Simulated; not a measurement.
**CO on a two-dimensional sheet of GaSb of the honeycomb type: a probe moved over the surface at fixed height**

A grid of calculations on CO on a two-dimensional sheet of GaSb of the honeycomb type (2 atoms of substrate and one adsorbate in a 1 × 1 cell), to see where the energy is lowest and how it rises around there.

Method: DFT PBE+D3(BJ), scalar-relativistic, plane waves, PAW.

7 further runs of the same task are left out: 7 set aside as unsound or not needed.

## (1) The structure to begin with

It takes space group P3m1 (No. 156, trigonal). The conventional cell has a = 4.349 Å, b = 4.349 Å, c = 28.000 Å, α = 90.00°, β = 90.00°, γ = 120.00°. Around Ga (site symmetry 3m) lie 3 Sb at 2.61 Å. Around Sb (site symmetry 3m) lie 3 Ga at 2.61 Å.

As a file:

```
CELL_PARAMETERS angstrom
4.34917 0.00000 0.00000
-2.17458 3.76649 0.00000
0.00000 0.00000 28.00000
ATOMIC_POSITIONS crystal
Ga 0.33333 0.66667 0.51259
Sb 0.66667 0.33333 0.48741
```

This sheet was relaxed beforehand with the same method; its gap on the mesh is 0.94 eV.

## (2) Setting up the map

Atoms count from 1 in the order of the input.

CO (O end down) is moved over the surface cell at a fixed height above a rigid substrate; the origin of the map has the adsorbate above Ga1; the height is held at 3.50 Å.

- position of O3 along the first surface vector, from above Ga1: 9 values from 0.000 to 0.889, periodic
- position of O3 along the second surface vector, from above Ga1: 9 values from 0.000 to 0.889, periodic

Nothing else is relaxed. Points are written as (first, second).

The two vectors of the plane (Å): (4.349, 0.000, 0.000); (-2.175, 3.767, 0.000).

Below, 8 of the grid's runs; all are launched alike.

## (3) Point (0/9, 0/9) of the map's two axes

The cell repeats along c, and a dipole correction in the vacuum removes the field between the copies.

input.yaml

```yaml
crystal:
  lattice:
    - [4.3491655207, 0.0, 0.0]
    - [-2.1745827604, 3.7664878262, 0.0]
    - [0.0, 0.0, 19.6551453226]
  atoms:
    - { symbol: Ga, position: [0.3333333333, 0.6666666667, 0.2393849165] }
    - { symbol: Sb, position: [0.6666666667, 0.3333333333, 0.2035090524] }
    - { symbol: O, position: [0.3333333333, 0.6666666667, 0.4174553374] }
    - { symbol: C, position: [0.3333333333, 0.6666666667, 0.47596419] }
basis:
  ecutwfc: 420
kpoints:
  mp_grid: { grid: [6, 6, 1] }
hamiltonian:
  xc: pbe
  pseudopotentials: { kind: paw, paw: { folder: soft_1 } }
  dispersion: d3bj
scf:
  occupations: { method: gaussian, width: 0.05 }
output:
  forces: true
  eigenvalues: true
efield:
  axis: 3
  dipole_correction: true
  ramp_width: 0.04
```

On the command line:

```
dft run input.yaml --threads 1 --pin off --max-ram 3072MiB --backend cpu --events-out ev --progress --plain --runs-dir out
```

The program printed (excerpt; [...] marks lines left out):

```text
Warning: RAYON_NUM_THREADS=1 ignored (pool sized by the plan → 1); use --threads N
[...]
Pseudopotentials: kind: paw
Pseudopotential: Ga, paw, valence charge 13, recommended cutoff 420 eV (normal), <dir>
Pseudopotential: Sb, paw, valence charge 15, recommended cutoff 420 eV (normal), <dir>
Pseudopotential: O, paw, valence charge 6, recommended cutoff 420 eV (normal), <dir>
Pseudopotential: C, paw, valence charge 4, recommended cutoff 420 eV (normal), <dir>
Functional definition: PBE
[...]
Crystal: 4 atoms, lattice volume = 321.972 Å³
Basis set: ecut = 420 eV, 6311 PW (Γ), exchange–correlation on 60×60×270 points (8 copies of the dense FFT grid, shifted against one another)
Bands: 23, of which v1, the nominal top of the filled ones, is band 19 counted from 1 (18 counted from 0)
Symmetry: 6 space group operations
Space group: P3m1 (ITA 156), of the structure as read, at distance tolerance 6.9e-5 Å
k-points: 7 of 36 (time reversal used)
[...]
SCF iter   1: F=—  HF=-11084.962148 eV  |F-HF|=—  |Δ(HF+E_count)|=         —  Δρ=3.51e-2  dr2=2.95e0  ethr=3.10e-3  p=-0.000 e·Å  D=-3.16e-6 V/Å  ΔV_dip=0.00 eV  dr2_dipole=4.21e-2  V_vac-E_F(+/−)=5.45/5.45 eV  ⟨swp⟩=7.4  Hψ=878  notcnv=0
[...]
SCF iter  10: F=-11084.128499 eV  HF=-11084.128499 eV  |F-HF|=7.08e-9  |Δ(HF+E_count)|=   1.70e-7  Δρ=1.47e-6  dr2=5.29e-9  ethr=2.63e-10  p=0.033 e·Å  D=1.83e-2 V/Å  ΔV_dip=-0.36 eV  dr2_dipole=5.02e-12  V_vac-E_F(+/−)=4.32/4.68 eV  ⟨swp⟩=7.3  Hψ=741  notcnv=0
[...]
SCF converged after 10 iterations
Free energy (F): -11084.128499 eV
[...]
E sigma→0 (E₀):  -11084.128499 eV
Fermi energy:    -1.544071 eV
Dipole field:    D = 0.018301 V/Å  (p = 0.032563 e·Å, saw-weighted, corrected)
Work function:   Φ+ = 4.3167 eV   Φ− = 4.6764 eV
Levels:          The Fermi level and band energies are counted from a zero that moves with the ramp; work functions are not
[...]
--- Forces (eV/Å), atoms counted from 1 ---
  atom   1  Ga    -0.00000000    -0.00000000     0.00900104
  atom   2  Sb     0.00000000    -0.00000000     0.00002950
  atom   3  O     -0.00000000    -0.00000000     1.52004881
  atom   4  C      0.00000000     0.00000000    -1.52911382
[...]
--- Band table (eV; the first three rows and the last of 7) ---
  k-point 0: bands = ["-30.0433", "-30.0433", "-30.0028", "-29.9997", "-29.9997", "-26.7830", "-16.5797", "-16.5229", "-16.5229", "-16.4571", "-16.4571", "-12.0099", "-11.8681", "-9.3283", "-9.3283", "-6.9735", "-4.5189", "-2.0136", "-2.0136", "-1.0764", "0.4174", "0.4174", "1.0473"]
[...]
```

It took 7.5 s on 1 thread of Arm Neoverse V1, shared host; peak memory 0.44 GiB.

Read from this run: gap on the mesh 0.94 eV; ionisation potential 4.79 eV (top face), 5.15 eV (bottom face); electron affinity 3.85 eV (top face), 4.21 eV (bottom face); dipole along +c 0.033 e·Å per cell.

## (4) Grid point (0/9, 4/9) of the map's two axes

Changes to input.yaml since step 3:

```diff
@@ -8,4 +8,4 @@
     - { symbol: Sb, position: [0.6666666667, 0.3333333333, 0.2035090524] }
-    - { symbol: O, position: [0.3333333333, 0.6666666667, 0.4174553374] }
-    - { symbol: C, position: [0.3333333333, 0.6666666667, 0.47596419] }
+    - { symbol: O, position: [0.3333333333, 1.1111111111, 0.4174553374] }
+    - { symbol: C, position: [0.3333333333, 1.1111111111, 0.47596419] }
 basis:
```

On the command line:

```
dft run input.yaml --threads 1 --pin off --max-ram 3072MiB --backend cpu --events-out ev --progress --plain --runs-dir out
```

The program printed:

```text
Warning: RAYON_NUM_THREADS=1 ignored (pool sized by the plan → 1); use --threads N
Engine: dft, aarch64-unknown-linux-gnu
Pseudopotentials: kind: paw
Pseudopotential: Ga, paw, valence charge 13, recommended cutoff 420 eV (normal), <dir>
Pseudopotential: Sb, paw, valence charge 15, recommended cutoff 420 eV (normal), <dir>
Pseudopotential: O, paw, valence charge 6, recommended cutoff 420 eV (normal), <dir>
Pseudopotential: C, paw, valence charge 4, recommended cutoff 420 eV (normal), <dir>
Functional definition: PBE
  parameter kappa = 0.804
  parameter beta = 0.06672455060314922
  exchange = pbe_x(kappa = kappa, mu = beta*pi^2/3)
  correlation = pbe_c(beta = beta)
Crystal: 4 atoms, lattice volume = 321.972 Å³
Basis set: ecut = 420 eV, 6311 PW (Γ), exchange–correlation on 60×60×270 points (8 copies of the dense FFT grid, shifted against one another)
Bands: 23, of which v1, the nominal top of the filled ones, is band 19 counted from 1 (18 counted from 0)
Symmetry: 1 space group operations
Space group: P1 (ITA 1), of the structure as read, at distance tolerance 6.9e-5 Å
k-points: 20 of 36 (time reversal used)
Non-local potential: Ga, projectors of the file, l = 0: 2, l = 1: 2, l = 2: 3, l = 3: 1
Non-local potential: Sb, projectors of the file, l = 0: 2, l = 1: 2, l = 2: 2, l = 3: 1
Non-local potential: O, projectors of the file, l = 0: 2, l = 1: 2, l = 2: 1
Non-local potential: C, projectors of the file, l = 0: 2, l = 1: 2, l = 2: 1
PAW form: soft (Blöchl's): semilocal exchange-correlation on the pseudo side does not see the compensation charge
PAW one-centre angular grid: Ga, 590 points (default); XC on 64 Gauss nodes
PAW one-centre angular grid: Sb, 590 points (default); XC on 64 Gauss nodes
PAW one-centre angular grid: O, 110 points (default); XC on 64 Gauss nodes
PAW one-centre angular grid: C, 110 points (default); XC on 64 Gauss nodes
Initial wavefunctions: pseudopotential atomic-orbital guess
Functional: x = pbe(κ = 0.804, μ = 0.2195149727645171), c = pbe(β = 0.06672455060314922)
SCF iter   1: F=—  HF=-11084.964612 eV  |F-HF|=—  |Δ(HF+E_count)|=         —  Δρ=3.51e-2  dr2=2.96e0  ethr=3.10e-3  p=-0.000 e·Å  D=-3.16e-6 V/Å  ΔV_dip=0.00 eV  dr2_dipole=3.91e-2  V_vac-E_F(+/−)=5.45/5.45 eV  ⟨swp⟩=8.7  Hψ=2630  notcnv=0
efield: sawtooth ramp at fractional position 0.8197 (placed from the atoms, in the widest stretch of the axis that holds none; the zero of the levels goes with the place), width 0.0400; the density the first Hamiltonian is built on has a dipole p = -0.000 e·Å; the dipole correction subtracts the counter field D = -3.16e-6 V/Å, which shifts the + side's vacuum level by +0.00 eV against the − side's; the planar-averaged density in the ramp window peaks in size at 3.4e-6 e/Å³
preconditioner: auto → Resta (q_TF=auto, 1.911 Å⁻¹)  ε∞=1.8  [insulator: Δε(μ)=0.903 eV  Ē_g=11.455 eV  σ=0.050 eV  W_gap=1.00  n_scr=40 (ndim 8)  ℏωp=10.6 eV  f_vac=0.598  D(μ)=0.00/eV (n_scr^D=0)  ε∞_Penn≈1.8  vacuum switching on, ρ_ref=9.5e-3 e/Å³]
SCF iter   2: F=—  HF=-11084.369088 eV  |F-HF|=—  |Δ(HF+E_count)|=   5.96e-1  Δρ=2.12e-2  dr2=1.14e0  ethr=3.10e-3  p=0.117 e·Å  D=6.57e-2 V/Å  ΔV_dip=-1.29 eV  dr2_dipole=6.93e-2  V_vac-E_F(+/−)=4.00/5.29 eV  ⟨swp⟩=3.0  Hψ=1057  notcnv=0
SCF iter   3: F=—  HF=-11084.209679 eV  |F-HF|=—  |Δ(HF+E_count)|=   1.59e-1  Δρ=1.17e-2  dr2=4.14e-1  ethr=3.00e-3  p=-0.015 e·Å  D=-8.62e-3 V/Å  ΔV_dip=0.17 eV  dr2_dipole=1.26e-2  V_vac-E_F(+/−)=5.08/4.91 eV  ⟨swp⟩=2.1  Hψ=982  notcnv=0
SCF iter   4: F=—  HF=-11084.129396 eV  |F-HF|=—  |Δ(HF+E_count)|=   8.03e-2  Δρ=2.93e-3  dr2=2.73e-2  ethr=1.09e-3  p=0.004 e·Å  D=2.10e-3 V/Å  ΔV_dip=-0.04 eV  dr2_dipole=2.50e-3  V_vac-E_F(+/−)=4.67/4.71 eV  ⟨swp⟩=2.0  Hψ=943  notcnv=0
SCF iter   5: F=—  HF=-11084.125803 eV  |F-HF|=—  |Δ(HF+E_count)|=   3.59e-3  Δρ=9.31e-4  dr2=5.93e-3  ethr=7.17e-5  p=0.027 e·Å  D=1.53e-2 V/Å  ΔV_dip=-0.30 eV  dr2_dipole=4.15e-4  V_vac-E_F(+/−)=4.44/4.74 eV  ⟨swp⟩=4.0  Hψ=910  notcnv=0
SCF iter   6: F=—  HF=-11084.125004 eV  |F-HF|=—  |Δ(HF+E_count)|=   7.99e-4  Δρ=2.39e-4  dr2=1.36e-4  ethr=1.56e-5  p=0.021 e·Å  D=1.20e-2 V/Å  ΔV_dip=-0.24 eV  dr2_dipole=2.12e-6  V_vac-E_F(+/−)=4.43/4.67 eV  ⟨swp⟩=1.4  Hψ=607  notcnv=0
SCF iter   7: F=—  HF=-11084.125081 eV  |F-HF|=—  |Δ(HF+E_count)|=   7.65e-5  Δρ=9.51e-5  dr2=2.04e-5  ethr=3.59e-7  p=0.021 e·Å  D=1.17e-2 V/Å  ΔV_dip=-0.23 eV  dr2_dipole=1.59e-8  V_vac-E_F(+/−)=4.44/4.67 eV  ⟨swp⟩=2.0  Hψ=726  notcnv=0
SCF iter   8: F=—  HF=-11084.125198 eV  |F-HF|=—  |Δ(HF+E_count)|=   1.17e-4  Δρ=2.53e-5  dr2=2.45e-6  ethr=5.38e-8  p=0.021 e·Å  D=1.16e-2 V/Å  ΔV_dip=-0.23 eV  dr2_dipole=1.08e-7  V_vac-E_F(+/−)=4.44/4.67 eV  ⟨swp⟩=2.0  Hψ=720  notcnv=0
SCF iter   9: F=—  HF=-11084.125199 eV  |F-HF|=—  |Δ(HF+E_count)|=   7.13e-7  Δρ=8.02e-6  dr2=1.58e-7  ethr=6.45e-9  p=0.021 e·Å  D=1.17e-2 V/Å  ΔV_dip=-0.23 eV  dr2_dipole=5.52e-9  V_vac-E_F(+/−)=4.44/4.67 eV  ⟨swp⟩=2.0  Hψ=718  notcnv=0
SCF iter  10: F=-11084.125199 eV  HF=-11084.125199 eV  |F-HF|=6.95e-9  |Δ(HF+E_count)|=   1.61e-7  Δρ=1.44e-6  dr2=5.24e-9  ethr=2.63e-10  p=0.021 e·Å  D=1.17e-2 V/Å  ΔV_dip=-0.23 eV  dr2_dipole=9.00e-14  V_vac-E_F(+/−)=4.44/4.67 eV  ⟨swp⟩=7.0  Hψ=2187  notcnv=0
SCF 1 converged in 10 iterations: F = -11084.125199 eV  dr2 = 5.24e-9
SCF converged after 10 iterations
Free energy (F): -11084.125199 eV
Harris-Foulkes:  -11084.125199 eV  (|F-HF|=6.95e-9)
Internal energy: -11084.125199 eV  (E = F + TS)
E sigma→0 (E₀):  -11084.125199 eV
Fermi energy:    -1.596214 eV
Dipole field:    D = 0.011717 V/Å  (p = 0.020848 e·Å, saw-weighted, corrected)
Work function:   Φ+ = 4.4355 eV   Φ− = 4.6658 eV
Levels:          The Fermi level and band energies are counted from a zero that moves with the ramp; work functions are not
--- Per-component energies (eV) ---
  E_band       = -642.452447
  E_kinetic    = 516.158964
  E_local      = -16465.079281  (includes V_loc(G=0)·N_el)
  E_nonlocal   = 374.090946
  E_hartree    = 8014.490767
  E_xc         = -274.193857
  E_vxc        = -286.718430  (∫ρ·V_xc dr)
  E_paw        = -6795.026324  (= ΣΔE_a)
  E_vpaw       = -810.424345  (= ΣTr[D̂ρ^β])
  E_aug_tail   = 0.000709  (compensation charges beyond the density's cutoff)
  E_efield     = 0.000122  (sawtooth field / dipole correction)
  E_vefield    = 0.538383  (∫n·V_field dr)
  E_ewald      = 3545.808712
  E_disp       = -0.375957  (pairwise vdW)
  E_smearing   = -0.000000  (= −TS)
  E_closure    = 0.000000  (closes the sum)
  Σ components = -11084.125199   (vs F -11084.125199, Δ=0.00e0)
--- Forces (eV/Å), atoms counted from 1 ---
  atom   1  Ga    -0.00024908    -0.00105396     0.01376651
  atom   2  Sb     0.00760842     0.00607766     0.00098280
  atom   3  O     -0.01054462    -0.00773529     1.51433151
  atom   4  C      0.00318679     0.00271284    -1.52911072
  max |Σ_I F_I| component: 2.99e-5 eV/Å
--- Band table (eV; the first three rows and the last of 20) ---
  k-point 0: bands = ["-30.1025", "-30.1021", "-30.0655", "-30.0616", "-30.0612", "-26.7046", "-16.6277", "-16.5713", "-16.5711", "-16.5066", "-16.5065", "-12.0153", "-11.8070", "-9.2556", "-9.2500", "-6.8956", "-4.5857", "-2.0677", "-2.0673", "-1.1268", "0.4899", "0.4962", "0.9348"]
  k-point 1: bands = ["-30.1024", "-30.1015", "-30.0649", "-30.0619", "-30.0612", "-26.7029", "-16.6231", "-16.5751", "-16.5716", "-16.5091", "-16.5019", "-11.8459", "-11.7233", "-9.3026", "-9.2615", "-6.8349", "-5.0354", "-3.4044", "-2.5110", "0.1470", "0.2602", "0.4605", "1.0245"]
  k-point 2: bands = ["-30.1030", "-30.0994", "-30.0636", "-30.0624", "-30.0612", "-26.6995", "-16.6133", "-16.5835", "-16.5721", "-16.5142", "-16.4926", "-11.8029", "-11.0878", "-9.3939", "-9.2818", "-6.7901", "-6.7086", "-3.1512", "-3.1445", "-0.3034", "-0.1037", "0.3937", "0.6687"]
  k-point 19: bands = ["-30.1034", "-30.0983", "-30.0630", "-30.0626", "-30.0612", "-26.6978", "-16.6078", "-16.5884", "-16.5724", "-16.5167", "-16.4879", "-11.7939", "-10.5497", "-9.4382", "-9.2916", "-7.7932", "-6.6572", "-3.4026", "-2.6574", "-0.8156", "-0.2721", "0.2542", "0.3615"]
```

Wall time 19 s (1 thread of Arm Neoverse V1, shared host); peak memory 0.49 GiB.

From the log: gap on the mesh 0.94 eV; ionisation potential 4.91 eV (top face), 5.14 eV (bottom face); electron affinity 3.97 eV (top face), 4.20 eV (bottom face); dipole along +c 0.021 e·Å per cell.

## (5) Grid point (2/9, 4/9) of the map's two axes

Changes to input.yaml since step 4:

```diff
@@ -8,4 +8,4 @@
     - { symbol: Sb, position: [0.6666666667, 0.3333333333, 0.2035090524] }
-    - { symbol: O, position: [0.3333333333, 1.1111111111, 0.4174553374] }
-    - { symbol: C, position: [0.3333333333, 1.1111111111, 0.47596419] }
+    - { symbol: O, position: [0.5555555556, 1.1111111111, 0.4174553374] }
+    - { symbol: C, position: [0.5555555556, 1.1111111111, 0.47596419] }
 basis:
```

On the command line:

```
dft run input.yaml --threads 1 --pin off --max-ram 3072MiB --backend cpu --events-out ev --progress --plain --runs-dir out
```

The program printed:

```text
[... 41 lines left out ...]
SCF 1 converged in 10 iterations: F = -11084.120853 eV  dr2 = 5.36e-9
SCF converged after 10 iterations
Free energy (F): -11084.120853 eV
Harris-Foulkes:  -11084.120853 eV  (|F-HF|=7.05e-9)
Internal energy: -11084.120853 eV  (E = F + TS)
E sigma→0 (E₀):  -11084.120853 eV
Fermi energy:    -1.582098 eV
Dipole field:    D = 0.013306 V/Å  (p = 0.023676 e·Å, saw-weighted, corrected)
Work function:   Φ+ = 4.4071 eV   Φ− = 4.6686 eV
Levels:          The Fermi level and band energies are counted from a zero that moves with the ramp; work functions are not
--- Per-component energies (eV) ---
  E_band       = -642.184951
  E_kinetic    = 516.184524
  E_local      = -16467.734294  (includes V_loc(G=0)·N_el)
  E_nonlocal   = 374.089505
  E_hartree    = 8015.908239
  E_xc         = -274.206573
  E_vxc        = -286.735321  (∫ρ·V_xc dr)
  E_paw        = -6795.021958  (= ΣΔE_a)
  E_vpaw       = -810.417248  (= ΣTr[D̂ρ^β])
  E_aug_tail   = 0.000708  (compensation charges beyond the density's cutoff)
  E_efield     = 0.000158  (sawtooth field / dipole correction)
  E_vefield    = 0.611467  (∫n·V_field dr)
  E_ewald      = 3547.035015
  E_disp       = -0.376179  (pairwise vdW)
  E_smearing   = -0.000000  (= −TS)
  E_closure    = -0.000000  (closes the sum)
  Σ components = -11084.120853   (vs F -11084.120853, Δ=0.00e0)
--- Forces (eV/Å), atoms counted from 1 ---
  atom   1  Ga     0.00000000    -0.00274007     0.00876184
  atom   2  Sb    -0.00000000     0.00915032    -0.00742671
  atom   3  O      0.00000000    -0.01041495     1.52695108
  atom   4  C     -0.00000000     0.00400589    -1.52831568
  max |Σ_I F_I| component: 2.95e-5 eV/Å
--- Band table (eV; the first three rows and the last of 13) ---
  k-point 0: bands = ["-30.0881", "-30.0875", "-30.0507", "-30.0468", "-30.0464", "-26.7180", "-16.6137", "-16.5574", "-16.5570", "-16.4926", "-16.4922", "-12.0069", "-11.8145", "-9.2673", "-9.2647", "-6.9100", "-4.5717", "-2.0541", "-2.0530", "-1.1125", "0.4770", "0.4805", "0.9512"]
  k-point 1: bands = ["-30.0878", "-30.0871", "-30.0500", "-30.0471", "-30.0464", "-26.7163", "-16.6090", "-16.5610", "-16.5576", "-16.4950", "-16.4876", "-11.8571", "-11.7112", "-9.3157", "-9.2748", "-6.8493", "-5.0216", "-3.3895", "-2.4977", "0.1553", "0.2516", "0.4452", "1.0429"]
  k-point 2: bands = ["-30.0883", "-30.0850", "-30.0489", "-30.0476", "-30.0463", "-26.7128", "-16.5993", "-16.5694", "-16.5582", "-16.5001", "-16.4783", "-11.8164", "-11.0734", "-9.4071", "-9.2950", "-6.7848", "-6.7142", "-3.1362", "-3.1328", "-0.2873", "-0.1156", "0.3761", "0.6820"]
  k-point 12: bands = ["-30.0882", "-30.0843", "-30.0480", "-30.0476", "-30.0468", "-26.7111", "-16.5924", "-16.5744", "-16.5594", "-16.5021", "-16.4745", "-11.8081", "-10.5704", "-9.4246", "-9.3320", "-7.5614", "-6.6707", "-4.2003", "-2.5417", "-0.4802", "-0.1709", "0.2328", "1.6128"]
```

Run time: 13 s. Hardware: 1 thread of Arm Neoverse V1, shared host; peak memory 0.47 GiB.

This gives gap on the mesh 0.94 eV; ionisation potential 4.88 eV (top face), 5.14 eV (bottom face); electron affinity 3.94 eV (top face), 4.20 eV (bottom face); dipole along +c 0.024 e·Å per cell.

## (6) A further run, with the input changed

Changes to input.yaml since step 5:

```diff
@@ -18,4 +18,6 @@
   dispersion: d3bj
+  hubbard: { sites: [{ species: Ga, l: p, u_eff: 40.0 }] }
 scf:
   occupations: { method: gaussian, width: 0.05 }
+  max_iter: 80
 output:
```

On the command line:

```
dft run input.yaml --threads 1 --pin off --max-ram 3072MiB --backend cpu --events-out ev --progress --plain --runs-dir out
```

The program printed (excerpt; [...] marks lines left out):

```text
Warning: RAYON_NUM_THREADS=1 ignored (pool sized by the plan → 1); use --threads N
Ga: projections on atomic orbitals take those of the free atom [Ar] 3d10 4s2 4p1, of charge +0.00 (hamiltonian.pseudopotentials.projection_atoms); the dataset's partial waves leave at most 1.0e-6 of an orbital's norm unspanned inside its sphere
Sb: projections on atomic orbitals take those of the free atom [Kr] 4d10 5s2 5p3, of charge +0.00 (hamiltonian.pseudopotentials.projection_atoms); the dataset's partial waves leave at most 6.1e-6 of an orbital's norm unspanned inside its sphere
O: projections on atomic orbitals take those of the free atom [He] 2s2 2p4, of charge +0.00 (hamiltonian.pseudopotentials.projection_atoms); the dataset's partial waves leave at most 1.9e-8 of an orbital's norm unspanned inside its sphere
[...]
SCF iter  29: F=-11071.182844 eV  HF=-11071.182844 eV  |F-HF|=3.88e-8  |Δ(HF+E_count)|=   1.75e-8  Δρ=1.73e-6  dr2=3.29e-8  ethr=2.63e-10  p=0.171 e·Å  D=9.61e-2 V/Å  ΔV_dip=-1.89 eV  dr2_dipole=8.63e-9  V_vac-E_F(+/−)=3.28/5.17 eV  ⟨swp⟩=11.1  Hψ=2072  notcnv=0
[...]
SCF converged after 29 iterations
Free energy (F): -11071.182844 eV
[...]
E sigma→0 (E₀):  -11071.180128 eV
Entropy (-TS):   -0.005431 eV (-1.358 meV/atom)
Fermi energy:    -0.626867 eV
Dipole field:    D = 0.096028 V/Å  (p = 0.170866 e·Å, saw-weighted, corrected)
Work function:   Φ+ = 3.2781 eV   Φ− = 5.1655 eV
Levels:          The Fermi level and band energies are counted from a zero that moves with the ramp; work functions are not
[...]
--- Forces (eV/Å), atoms counted from 1 ---
  atom   1  Ga     0.00000000    -0.04995419     2.97634169
  atom   2  Sb    -0.00000000     0.01246192    -3.11233260
  atom   3  O     -0.00000000     0.02332776     0.80849299
  atom   4  C     -0.00000000     0.01417045    -0.67255108
[...]
--- Band table (eV; the first three rows and the last of 13) ---
[... band rows left out ...]
[...]
Occupation matrices written to <dir>
```

Run time: 29 s. Hardware: 1 thread of Arm Neoverse V1, shared host; peak memory 0.49 GiB.

## (7) Can this result be trusted?

This run ends as converged, with warnings (filled band counts differ across k points). That alone doesn't make the input a sound one.

Look at the input: hamiltonian.hubbard.sites is [{species: Ga, l: p, u_eff: 40.0}]. The Hubbard parameter is far from any physical value.

The way back: delete hamiltonian.hubbard.sites.

| run | ending | energy change | gap (eV) | force (eV/Å) | cycles | time |
| --- | --- | --- | --- | --- | --- | --- |
| step 5 | converged | 0 | 0.94 | 1.53 | 10 | 13 s |
| altered | converged | +3.23 eV/atom (U changed: no physical gain or loss) | 0.00 | 3.11 | 29 | 29 s |

Changing the Hubbard U moves the energy by +3.23 eV/atom, and the gap on the mesh closes (it was 0.94 eV) and the largest force goes from 1.53 to 3.11 eV/Å. The U term adds an energy of its own, so the shift says nothing about which run is better. Cost: 29 SCF cycles against 10, 29 s against 13 s.

(Continued in part 2 of 2.)
